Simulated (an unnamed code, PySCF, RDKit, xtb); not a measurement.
**NbH2Cl3O2: which of the isomers drawn lies lowest?**

Which of a sample of isomers of NbH2Cl3O2 is the most stable in the gas at 298.15 K, and what are its properties? The sample is small against all isomers, and the most stable one of this formula need not be in it. One structure proposed beforehand is put among the starts (marked given), to see whether the search confirms or beats it.

Plan: many cheap relaxations first (GFN2-xTB), then density-functional screening, relaxation at PBE0-D4/def2-SVP, vibrations (at GFN2-xTB) and a final energy. The numbers are computed, not measured.

3 further runs of the same task are left out: 3 set aside as unsound or not needed.

### Step 1. Drawing up candidates

Isomers were drawn by moving bonds and hydrogen atoms under normal valences; this is a sample, not all of them. O–O, O–halogen and N–halogen bonds and N–N–N chains are not drawn. That gives 1 candidate.

| label | SMILES | spin |
| --- | --- | --- |
| c217 | [OH][Nb]([OH])([Cl])([Cl])[Cl] | singlet |

Candidates are built by distance geometry, with a force field where one applies, in up to four conformers (letters a to d). 6 more come from a given structure, shaken or with two atoms exchanged.

### Step 2. First filter: tight binding

All 10 starts are relaxed the same way. One of them, c217c (drawn by moving bonds, embedded by distance geometry), in full:

start.xyz

```xyz
8
c217c
Cl     1.389155     4.542613     0.511500
Cl    -0.864780     3.787465     1.988029
Cl     1.193767    -1.091392     1.046604
Nb     0.738038     1.813338     0.886001
O      2.574265     1.030420     2.207824
O      1.914226     1.960958    -1.268554
H      2.699101     1.923586     2.527698
H      1.098077     1.482920    -1.627463
```

Started as:

```
$ xtb start.xyz --gfn 2 --opt
```

The program printed, shortened:

```text
* xtb version 6.7.1
[...]
          :  # basis functions                  50          :
[...]
          :  # electrons                        40          :
[...]
          :  Hamiltonian                  GFN2-xTB          :
[...]
          :  net charge                          0          :
          :  unpaired electrons                  0          :
[...]
   *** convergence criteria satisfied after 168 iterations ***
[...]
   *** GEOMETRY OPTIMIZATION CONVERGED AFTER 39 ITERATIONS ***
[...]
   *** convergence criteria satisfied after 3 iterations ***
[...]
         ::                     SUMMARY                     ::
         :::::::::::::::::::::::::::::::::::::::::::::::::::::
         :: total energy             -24.860899432106 Eh    ::
         :: gradient norm              0.000778414206 Eh/a0 ::
         :: HOMO-LUMO gap              3.460752599404 eV    ::
         ::.................................................::
         :: SCC energy               -24.925698169247 Eh    ::
         :: -> isotropic ES            0.071198397890 Eh    ::
         :: -> anisotropic ES         -0.003750435346 Eh    ::
         :: -> anisotropic XC         -0.004419070745 Eh    ::
         :: -> dispersion             -0.007544167494 Eh    ::
         :: repulsion energy           0.064798737141 Eh    ::
         :: add. restraining           0.000000000000 Eh    ::
         :: total charge               0.000000000000 e     ::
         :::::::::::::::::::::::::::::::::::::::::::::::::::::
[...]
        20        2.0000           -0.4416884             -12.0190 (HOMO)
        21                         -0.3145080              -8.5582 (LUMO)
[...]
     #   Z          covCN         q      C6AA      α(0)
     1  17 Cl       0.766    -0.097   101.995    15.449
     2  17 Cl       0.766    -0.096   101.974    15.447
     3  17 Cl       0.766    -0.096   101.975    15.447
     4  41 Nb       3.773     0.472   170.448    20.271
     5   8 O        1.540    -0.435    21.627     6.274
     6   8 O        1.540    -0.435    21.628     6.274
     7   1 H        0.808     0.344     0.602     1.219
     8   1 H        0.809     0.344     0.602     1.219
[...]
     #   Z sym  total        # sym  WBO       # sym  WBO       # sym  WBO
 ---------------------------------------------------------------------------
     1  17 Cl   1.528 --     4 Nb   1.262
     2  17 Cl   1.529 --     4 Nb   1.263
     3  17 Cl   1.529 --     4 Nb   1.262
     4  41 Nb   6.453 --     5 O    1.293     6 O    1.293     2 Cl   1.263
                             3 Cl   1.262     1 Cl   1.262
     5   8 O    2.372 --     4 Nb   1.293     7 H    0.837     6 O    0.103
     6   8 O    2.372 --     4 Nb   1.293     8 H    0.837     5 O    0.103
     7   1 H    0.881 --     5 O    0.837
     8   1 H    0.881 --     6 O    0.837
 ---------------------------------------------------------------------------
[...]
molecular dipole:
                 x           y           z       tot (Debye)
 q only:        0.002       0.001      -0.000
   full:        0.000       0.000      -0.000       0.001
molecular quadrupole (traceless):
[...]
          | TOTAL ENERGY              -24.860899432106 Eh   |
          | GRADIENT NORM               0.000778414206 Eh/α |
          | HOMO-LUMO GAP               3.460752599404 eV   |
           -------------------------------------------------
[...]
```

### Step 3. The minima found

7 of the 10 relaxations converged; 3 ended on a minimum already found. 4 distinct structures remain:

| label | start | SMILES after | spin | energy (kcal/mol) |
| --- | --- | --- | --- | --- |
| c217c | drawn | [OH][Nb]([OH])([Cl])([Cl])[Cl] | singlet | 0.0 |
| c068 | altered | [OH][Nb]([OH])([Cl])([Cl])[Cl] | singlet | 2.3 |
| c217a | given | [OH][Nb]([OH])([Cl])([Cl])[Cl] | singlet | 2.6 |
| c504 | altered | [OH][Nb]([OH])([Cl])([Cl])[Cl] | triplet | 47.0 |

GFN2-xTB has no spin polarisation, so it can't rank spin states and is rough for open shells.

### Step 4. Screening with a density functional

A choice of the minima (the low ones first, few conformers of a pattern, up to a cap) and the lowest that fell apart get a single point at r2SCAN-D4/def2-SVP on the tight-binding geometry, and one at HF/STO-3G for comparison. The first, c217a:

input.yaml

```yaml
crystal:
  periodic: [false, false, false]
  atoms:
    - {symbol: Cl, position_ang: [-2.251830, -0.350627, -1.003675]}
    - {symbol: Cl, position_ang: [0.320244, 0.798858, -2.376323]}
    - {symbol: Cl, position_ang: [-0.549128, 2.182398, 0.476312]}
    - {symbol: Nb, position_ang: [-0.146049, 0.089971, -0.281112]}
    - {symbol: O, position_ang: [1.609962, -0.251545, -0.071105]}
    - {symbol: O, position_ang: [-0.579087, -0.774893, 1.240323]}
    - {symbol: H, position_ang: [2.544112, -0.465292, -0.042427]}
    - {symbol: H, position_ang: [-0.856023, -1.285971, 2.002208]}
basis:
  gaussian: {orbitals: def2-SVP}
hamiltonian: {xc: {name: r2SCAN}, dispersion: d4}
scf: {lower_state_search: off}
output: {orbitals: {seedname: orbitals}}
```

Started as:

```
$ dft run input.yaml --threads 2 --pin off --max-ram 5220MiB --events-out events.jsonl --progress --plain --runs-dir runs
```

The program printed, shortened:

```text
Warning: RAYON_NUM_THREADS=2 ignored (pool sized by the plan → 2); use --threads N
Functional definition: r2SCAN
  name "r2SCAN"
[...]
1264 factors; their error is unknown
[...]
mean field -43233.90659530 eV, -1588.8167623828 hartree, gradient 4.6e-6 eV, S^2 0.000000; 0 other end points of the search recorded, 0 dependent functions left out
reference -43233.90662306 eV, -1588.8167634029 hartree; 41, 41 occupied and 82, 82 virtual orbitals, 1264 factors
Total energy: -43233.97615766 eV, -1588.8193187526 hartree
Checks for a lower state left out: stability, starts, cluster_reference, orbital_swaps, neighbouring_geometries, increment
```

It took 2.5 s on 2 threads of Intel Xeon Platinum 8488C (Sapphire Rapids), shared host; peak memory 0.19 GiB.

Relative energies in kcal/mol, each column from its lowest structure that stays in one piece:

| label | SMILES | spin | GFN2-xTB | HF/STO-3G | r2SCAN-D4/def2-SVP |
| --- | --- | --- | --- | --- | --- |
| c217c | [OH][Nb]([OH])([Cl])([Cl])[Cl] | singlet | 0.0 | 0.0 | 0.0 |
| c068 | [OH][Nb]([OH])([Cl])([Cl])[Cl] | singlet | 2.3 | 12.8 | 7.2 |
| c217a | [OH][Nb]([OH])([Cl])([Cl])[Cl] | singlet | 2.6 | 13.5 | 8.3 |
| c504 | [OH][Nb]([OH])([Cl])([Cl])[Cl] | triplet | 47.0 | 78.4 | 77.5 |

### Step 5. Relaxing the best candidates

3 candidates are relaxed at PBE0-D4/def2-SVP (chosen among the lowest in one piece). The first, c217a:

input.yaml: that of step 4 with these lines changed.

```diff
@@ -13,4 +13,4 @@
   gaussian: {orbitals: def2-SVP}
-hamiltonian: {xc: {name: r2SCAN}, dispersion: d4}
-scf: {lower_state_search: off}
-output: {orbitals: {seedname: orbitals}}
+hamiltonian: {xc: {name: PBE0}, dispersion: d4}
+scf: {lower_state_search: "off"}
+relax: {f_tol: 0.006}
```

Started as:

```
$ dft run input.yaml --threads 2 --pin off --max-ram 5220MiB --events-out events.jsonl --progress --plain --runs-dir runs
```

The program printed, shortened:

```text
Warning: RAYON_NUM_THREADS=2 ignored (pool sized by the plan → 2); use --threads N
[...]
Functional definition: PBE0
  name "PBE0"
[...]
1253 factors; integrals over basis functions are off by at most 2.3e-4 eV
[...]
mean field -43219.93499884 eV, -1588.3033156831 hartree, gradient 7.4e-6 eV, S^2 0.000000; 0 other end points of the search recorded, 0 dependent functions left out
[...]
reference -43219.93505654 eV, -1588.3033178037 hartree; 41, 41 occupied and 82, 82 virtual orbitals, 1253 factors
relax step   1: F+E_penalty+E_count = -43220.18707525 eV  Δ(F+E_penalty+E_count) = +0.000e0 eV  max|allowed force component| = 1.909e0 eV/Å  Δτ_max = 0.0000 Å  (18 SCF iters, accepted)
[...]
relax step   6: F+E_penalty+E_count = -43220.70459563 eV  Δ(F+E_penalty+E_count) = -3.493e-2 eV  max|allowed force component| = 1.008e0 eV/Å  Δτ_max = 0.0816 Å  (23 SCF iters, accepted)
[...]
Total energy: -43220.81753567 eV, -1588.3357483136 hartree
Atom 0 at    -1.790349    -0.987811    -1.322196 Å, force    -0.000034     0.000015    -0.000041 eV/Å
Atom 1 at     0.574650     1.097978    -2.197722 Å, force    -0.000052     0.000024     0.000053 eV/Å
Atom 2 at    -0.560761     2.272155     0.638837 Å, force    -0.000032     0.000061    -0.000068 eV/Å
Atom 3 at    -0.163359     0.151284    -0.160149 Å, force     0.000196    -0.000167     0.000233 eV/Å
Atom 4 at     1.545410    -0.587143    -0.003033 Å, force    -0.000102     0.000074    -0.000124 eV/Å
Atom 5 at    -0.678724    -0.613274     1.432987 Å, force     0.000109     0.000016    -0.000251 eV/Å
Atom 6 at     2.201123    -0.418570    -0.694341 Å, force    -0.000071    -0.000043     0.000124 eV/Å
Atom 7 at    -1.035790    -0.971720     2.249819 Å, force    -0.000014     0.000018     0.000073 eV/Å
Dipole moment:     0.126173    -0.379841     0.552069 e Å
Checks for a lower state left out: stability, starts, cluster_reference, orbital_swaps, neighbouring_geometries, increment
```

It took 78 s on 2 threads of Intel Xeon Platinum 8488C (Sapphire Rapids), shared host; peak memory 0.3 GiB.

Energy change by step (eV): 0.0000, -0.3303, -0.3764, -0.4415, -0.4826, -0.5175, -0.5802, -0.6016, -0.6021, -0.6079, -0.6257, -0.6281, -0.6294, -0.6260, -0.6297, -0.6301, -0.6302, -0.6304, -0.6304, -0.6304, -0.6304, -0.6304.

After the run. Bond lengths: Cl1–Nb4 2.301 Å, Cl2–Nb4 2.365 Å, Cl3–Nb4 2.301 Å, Nb4–O5 1.868 Å, Nb4–O6 1.841 Å, O5–H7 0.968 Å, O6–H8 0.961 Å. Some angles: Cl1–Nb4–Cl2 89.1°, Cl1–Nb4–Cl3 120.6°, Cl1–Nb4–O5 119.6°, Cl1–Nb4–O6 91.9°, Cl2–Nb4–Cl3 89.1°, Cl2–Nb4–O5 86.9°, Cl2–Nb4–O6 178.0°, Cl3–Nb4–O5 119.5°, Cl3–Nb4–O6 91.9°, O5–Nb4–O6 91.1°.

### Step 6. After refinement

| label | spin | r2SCAN-D4/def2-SVP (kcal/mol) | PBE0-D4/def2-SVP, relaxed (kcal/mol) | time | note |
| --- | --- | --- | --- | --- | --- |
| c217c | singlet | 0.0 | 0.0 | 95 s |  |
| c217a | singlet | 8.3 | 0.4 | 78 s |  |
| c068 | singlet | 7.2 | 0.4 | 1.7 min | same minimum as c217a |

c217c: Bond lengths: Cl1–Nb4 2.380 Å, Cl2–Nb4 2.281 Å, Cl3–Nb4 2.281 Å, Nb4–O5 1.868 Å, Nb4–O6 1.868 Å, O5–H7 0.964 Å, O6–H8 0.964 Å. Some angles: Cl1–Nb4–Cl2 123.6°, Cl1–Nb4–Cl3 123.6°, Cl1–Nb4–O5 80.8°, Cl1–Nb4–O6 80.8°, Cl2–Nb4–Cl3 112.8°, Cl2–Nb4–O5 95.0°, Cl2–Nb4–O6 95.1°, Cl3–Nb4–O5 95.1°, Cl3–Nb4–O6 95.1°, O5–Nb4–O6 161.7°.

c217a: Bond lengths: Cl1–Nb4 2.301 Å, Cl2–Nb4 2.365 Å, Cl3–Nb4 2.301 Å, Nb4–O5 1.868 Å, Nb4–O6 1.841 Å, O5–H7 0.968 Å, O6–H8 0.961 Å. Some angles: Cl1–Nb4–Cl2 89.1°, Cl1–Nb4–Cl3 120.6°, Cl1–Nb4–O5 119.6°, Cl1–Nb4–O6 91.9°, Cl2–Nb4–Cl3 89.1°, Cl2–Nb4–O5 86.9°, Cl2–Nb4–O6 178.0°, Cl3–Nb4–O5 119.5°, Cl3–Nb4–O6 91.9°, O5–Nb4–O6 91.1°.

c068: Bond lengths: Cl1–Nb4 2.301 Å, Cl2–Nb4 2.365 Å, Cl3–Nb4 2.301 Å, Nb4–O5 1.868 Å, Nb4–O6 1.841 Å, O5–H7 0.968 Å, O6–H8 0.961 Å. Some angles: Cl1–Nb4–Cl2 89.1°, Cl1–Nb4–Cl3 120.7°, Cl1–Nb4–O5 119.5°, Cl1–Nb4–O6 91.9°, Cl2–Nb4–Cl3 89.1°, Cl2–Nb4–O5 86.9°, Cl2–Nb4–O6 178.0°, Cl3–Nb4–O5 119.6°, Cl3–Nb4–O6 91.9°, O5–Nb4–O6 91.1°.

### Step 7. Harmonic analysis of the finalists

The lowest few in one piece go on as finalists. In this search the thermal terms come from GFN2-xTB at its own nearest minimum. The first, c217a:

start.xyz

```xyz
8
c217a
Cl    -1.790349    -0.987811    -1.322196
Cl     0.574650     1.097978    -2.197722
Cl    -0.560761     2.272155     0.638837
Nb    -0.163359     0.151284    -0.160149
O      1.545410    -0.587143    -0.003033
O     -0.678724    -0.613274     1.432987
H      2.201123    -0.418570    -0.694341
H     -1.035790    -0.971720     2.249819
```

Started as:

```
$ xtb start.xyz --gfn 2 --ohess tight
```

The program printed, shortened:

```text
* xtb version 6.7.1
[...]
          :  # basis functions                  50          :
[...]
          :  # electrons                        40          :
[...]
          :  Hamiltonian                  GFN2-xTB          :
[...]
          :  net charge                          0          :
          :  unpaired electrons                  0          :
[...]
   *** convergence criteria satisfied after 36 iterations ***
[...]
   *** GEOMETRY OPTIMIZATION CONVERGED AFTER 25 ITERATIONS ***
[...]
   *** convergence criteria satisfied after 3 iterations ***
[...]
         ::                     SUMMARY                     ::
         :::::::::::::::::::::::::::::::::::::::::::::::::::::
         :: total energy             -24.857229716040 Eh    ::
         :: gradient norm              0.000596107179 Eh/a0 ::
         :: HOMO-LUMO gap              2.981684924522 eV    ::
         ::.................................................::
         :: SCC energy               -24.922077886274 Eh    ::
         :: -> isotropic ES            0.071899601926 Eh    ::
         :: -> anisotropic ES         -0.002116830703 Eh    ::
         :: -> anisotropic XC         -0.001746647112 Eh    ::
         :: -> dispersion             -0.007652404129 Eh    ::
         :: repulsion energy           0.064848170233 Eh    ::
         :: add. restraining           0.000000000000 Eh    ::
         :: total charge               0.000000000000 e     ::
         :::::::::::::::::::::::::::::::::::::::::::::::::::::
[...]
        20        2.0000           -0.4320279             -11.7561 (HOMO)
        21                         -0.3224536              -8.7744 (LUMO)
[...]
     #   Z          covCN         q      C6AA      α(0)
     1  17 Cl       0.782    -0.081   101.518    15.413
     2  17 Cl       0.797    -0.194   105.138    15.685
     3  17 Cl       0.782    -0.081   101.515    15.413
     4  41 Nb       3.774     0.484   170.064    20.248
     5   8 O        1.540    -0.408    21.084     6.194
     6   8 O        1.540    -0.423    21.385     6.238
     7   1 H        0.808     0.354     0.579     1.195
     8   1 H        0.808     0.349     0.591     1.207
[...]
          | TOTAL ENERGY              -24.857229715929 Eh   |
          | TOTAL ENTHALPY            -24.818690813730 Eh   |
          | TOTAL FREE ENERGY         -24.866060607434 Eh   |
          | GRADIENT NORM               0.000596114150 Eh/α |
[...]
```

### Step 8. Thermal terms of the finalists

As xtb prints them, at 298.15 K, with its own treatment of low modes:

| label | SMILES | spin | lowest mode (cm⁻¹) | zero-point (kcal/mol) | G − E (kcal/mol) |
| --- | --- | --- | --- | --- | --- |
| c217c | [OH][Nb]([OH])([Cl])([Cl])[Cl] | singlet | 71 | 17.6 | -4.2 |
| c217a | [OH][Nb]([OH])([Cl])([Cl])[Cl] ‡ | singlet | 29 | 17.2 | -5.5 |

‡ marks the bonded skeleton alone, with all bonds drawn single: no Lewis structure was assigned that passes a check against the bond lengths.

### Step 9. Energies at the top level

Each finalist gets a single point at CCSD(T)/def2-SVP + MP2/def2-TZVPP - MP2/def2-SVP.

c217c, CCSD(T)/def2-SVP:

input.yaml

```yaml
crystal:
  periodic: [false, false, false]
  atoms:
    - {symbol: Cl, position_ang: [2.660670, 3.448854, 0.331313]}
    - {symbol: Cl, position_ang: [-1.027597, 2.046873, 1.475799]}
    - {symbol: Cl, position_ang: [1.690501, -0.516058, 0.787211]}
    - {symbol: Nb, position_ang: [1.138325, 1.695589, 0.854123]}
    - {symbol: O, position_ang: [1.847803, 1.991433, 2.556199]}
    - {symbol: O, position_ang: [0.809069, 1.839012, -0.978652]}
    - {symbol: H, position_ang: [2.499436, 2.572925, 2.963468]}
    - {symbol: H, position_ang: [1.123643, 2.371280, -1.717821]}
basis:
  gaussian:
    orbitals: def2-SVP
correlation:
  method: ccsd_t
  frozen_orbitals: {O: 1, H: 0, Cl: 5, Nb: 0}
```

Started as:

```
$ dft run input.yaml --threads 2 --pin off --max-ram 5220MiB --events-out events.jsonl --progress --plain --runs-dir runs
```

The program printed, shortened:

```text
Warning: RAYON_NUM_THREADS=2 ignored (pool sized by the plan → 2); use --threads N
Functional definition: HF
  name "HF"
[...]
1169 factors; integrals over basis functions are off by at most 9.0e-4 eV
[...]
mean field -43141.93730739 eV, -1585.4369533911 hartree, gradient 1.5e-6 eV, S^2 0.000000; 0 other end points of the search recorded, 0 dependent functions left out
17 core orbitals not correlated: weight in the atoms' cores, before any rotation towards them, 1.000 or more for the frozen orbitals, at most 0.000 for the correlated occupied ones
reference -43141.93730739 eV, -1585.4369533911 hartree; 24, 24 occupied and 82, 82 virtual orbitals, 1169 factors
second order -30.52706441 eV of doubles, -0.00000000 eV of singles
cycle   1  -29.45850875 eV  change     1.1e0 eV  update   2.5e-1
[...]
cycle  12  -30.77237160 eV  change    2.1e-5 eV  update   1.5e-5
perturbative correction -1.22808395 eV, -0.0451312526 hartree
Total energy: -43173.93776293 eV, -1586.6129484416 hartree
```

Wall time 29 s (2 threads of Intel Xeon Platinum 8488C (Sapphire Rapids), shared host); peak memory 0.77 GiB.

### Step 10. c217c at MP2/def2-TZVPP

input.yaml: that of step 9 with these lines changed.

```diff
@@ -12,6 +12,3 @@
 basis:
-  gaussian:
-    orbitals: def2-SVP
-correlation:
-  method: ccsd_t
-  frozen_orbitals: {O: 1, H: 0, Cl: 5, Nb: 0}
+  gaussian: {orbitals: def2-TZVPP}
+correlation: {method: mp2, frozen_orbitals: {O: 1, H: 0, Cl: 5, Nb: 0}}
```

Started as:

```
$ dft run input.yaml --threads 2 --pin off --max-ram 5220MiB --events-out events.jsonl --progress --plain --runs-dir runs
```

The program printed:

```text
Warning: RAYON_NUM_THREADS=2 ignored (pool sized by the plan → 2); use --threads N
[... 2 set-up lines as earlier in the session ...]
  exchange = exact_x
  correlation = 0
1701 factors; integrals over basis functions are off by at most 7.8e-4 eV
mean field evaluation 1: about -43151.7163 eV, gradient 6.7e1 eV
mean field evaluation 2: about -43152.0488 eV, gradient 6.7e1 eV
mean field evaluation 4: about -43160.4479 eV, gradient 6.9e0 eV
mean field evaluation 8: about -43160.6027 eV, gradient 9.4e-1 eV
mean field evaluation 16: about -43160.6064 eV, gradient 3.2e-6 eV
mean field -43160.60643750 eV, -1586.1230312684 hartree, gradient 3.2e-6 eV, S^2 0.000000; 0 other end points of the search recorded, 0 dependent functions left out
17 core orbitals not correlated: weight in the atoms' cores, before any rotation towards them, 1.000 or more for the frozen orbitals, at most 0.000 for the correlated occupied ones
reference -43160.60643750 eV, -1586.1230312684 hartree; 24, 24 occupied and 231, 231 virtual orbitals, 1701 factors
second order -41.73773661 eV of doubles, -0.00000000 eV of singles
Total energy: -43202.34417411 eV, -1587.6568647979 hartree
```

It took 15 s on 2 threads of Intel Xeon Platinum 8488C (Sapphire Rapids), shared host; peak memory 0.8 GiB.

### Step 11. c217a at CCSD(T)/def2-SVP

input.yaml

```yaml
crystal:
  periodic: [false, false, false]
  atoms:
    - {symbol: Cl, position_ang: [-1.790349, -0.987811, -1.322196]}
    - {symbol: Cl, position_ang: [0.574650, 1.097978, -2.197722]}
    - {symbol: Cl, position_ang: [-0.560761, 2.272155, 0.638837]}
    - {symbol: Nb, position_ang: [-0.163359, 0.151284, -0.160149]}
    - {symbol: O, position_ang: [1.545410, -0.587143, -0.003033]}
    - {symbol: O, position_ang: [-0.678724, -0.613274, 1.432987]}
    - {symbol: H, position_ang: [2.201123, -0.418570, -0.694341]}
    - {symbol: H, position_ang: [-1.035790, -0.971720, 2.249819]}
basis:
  gaussian: {orbitals: def2-SVP}
correlation: {method: ccsd_t, frozen_orbitals: {O: 1, H: 0, Cl: 5, Nb: 0}}
```

Started as:

```
$ dft run input.yaml --threads 2 --pin off --max-ram 5220MiB --events-out events.jsonl --progress --plain --runs-dir runs
```

The program printed, shortened:

```text
Warning: RAYON_NUM_THREADS=2 ignored (pool sized by the plan → 2); use --threads N
[... 2 set-up lines as earlier in the session ...]
[...]
1167 factors; integrals over basis functions are off by at most 1.2e-3 eV
[...]
mean field -43141.98224719 eV, -1585.4386048982 hartree, gradient 1.6e-6 eV, S^2 0.000000; 0 other end points of the search recorded, 0 dependent functions left out
17 core orbitals not correlated: weight in the atoms' cores, before any rotation towards them, 1.000 or more for the frozen orbitals, at most 0.000 for the correlated occupied ones
reference -43141.98224719 eV, -1585.4386048982 hartree; 24, 24 occupied and 82, 82 virtual orbitals, 1167 factors
second order -30.41729679 eV of doubles, -0.00000000 eV of singles
cycle   1  -29.40983781 eV  change     1.0e0 eV  update   2.4e-1
[...]
cycle  12  -30.68980762 eV  change    4.0e-5 eV  update   1.7e-5
perturbative correction -1.20699885 eV, -0.0443563897 hartree
Total energy: -43173.87905366 eV, -1586.6107909156 hartree
```

Run time: 29 s. Hardware: 2 threads of Intel Xeon Platinum 8488C (Sapphire Rapids), shared host; peak memory 0.76 GiB.

(Continued in part 2 of 2.)
